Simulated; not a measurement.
# YbNi2: the cost of one run

Computed with an electronic-structure code (DFT PBE+U (U_eff = 6 eV on Yb 4f), scalar-relativistic, plane waves, PAW, unless a step's input says otherwise).

These runs use a low cutoff (300 eV) and a coarse mesh on purpose, to show what cheap settings give: their numbers aren't properties of the material.

## 1. Starting point

The structure is cubic, space group Fd-3m (No. 227). Conventional cell: a = 7.099 Å, b = 7.099 Å, c = 7.099 Å, α = 90.00°, β = 90.00°, γ = 90.00°. Yb (site symmetry -43m) is surrounded by 12 Ni at 2.94 Å and 4 Yb at 3.07 Å. Ni (site symmetry -3m) is surrounded by 6 Ni at 2.51 Å.

Structure file:

```cif
data_structure
_symmetry_space_group_name_H-M 'Fd-3m:1'
_symmetry_Int_Tables_number 227
_cell_length_a 7.0990
_cell_length_b 7.0990
_cell_length_c 7.0990
_cell_angle_alpha 90.000
_cell_angle_beta 90.000
_cell_angle_gamma 90.000
_cell_volume 357.76
loop_
_atom_site_label
_atom_site_type_symbol
_atom_site_symmetry_multiplicity
_atom_site_Wyckoff_symbol
_atom_site_fract_x
_atom_site_fract_y
_atom_site_fract_z
_atom_site_occupancy
Yb1 Yb 8 b 0.00000 0.00000 0.50000 1
Ni1 Ni 16 c 0.12500 0.12500 0.12500 1
```

Starting moments: Ni 0.80 μB.

## 2. Seeding the open shells on a coarse mesh

File input.yaml:

```yaml
crystal:
  lattice:
    - [0.0, 3.5495, 3.5495]
    - [3.5495, 0.0, 3.5495]
    - [3.5495, 3.5495, 0.0]
  atoms:
    - { symbol: Yb, position: [0.0, 0.0, 0.0] }
    - { symbol: Yb, position: [0.25, 0.25, 0.25] }
    - { symbol: Ni, position: [0.625, 0.625, 0.625], spin: 0.8 }
    - { symbol: Ni, position: [0.125, 0.625, 0.625], spin: 0.8 }
    - { symbol: Ni, position: [0.625, 0.625, 0.125], spin: 0.8 }
    - { symbol: Ni, position: [0.625, 0.125, 0.625], spin: 0.8 }
basis:
  ecutwfc: 300
  ecutrho_ratio: 4
kpoints:
  mp_grid: { grid: [4, 4, 4] }
hamiltonian:
  xc: pbe
  hubbard: { sites: [{ species: Yb, l: f, u_eff: 6.0 }] }
scf:
  occupations: { method: gaussian, width: 0.05 }
output:
  forces: true
  stress: true
  eigenvalues: true
  populations: true
  hubbard: { sites: [{ species: Yb, l: f }] }
magnetization:
  spin_polarized: true
```

Started as:

```console
> dft run input.yaml --threads 2 --pin off --max-ram 5120MiB --backend cpu --events-out ev --progress --plain --runs-dir out
```

**Question.** How long does this run take on 2 threads of Intel Xeon Platinum 8559C (Emerald Rapids), shared host, and how much memory does it need?

About 8 s, with a peak of 0.48 GiB.
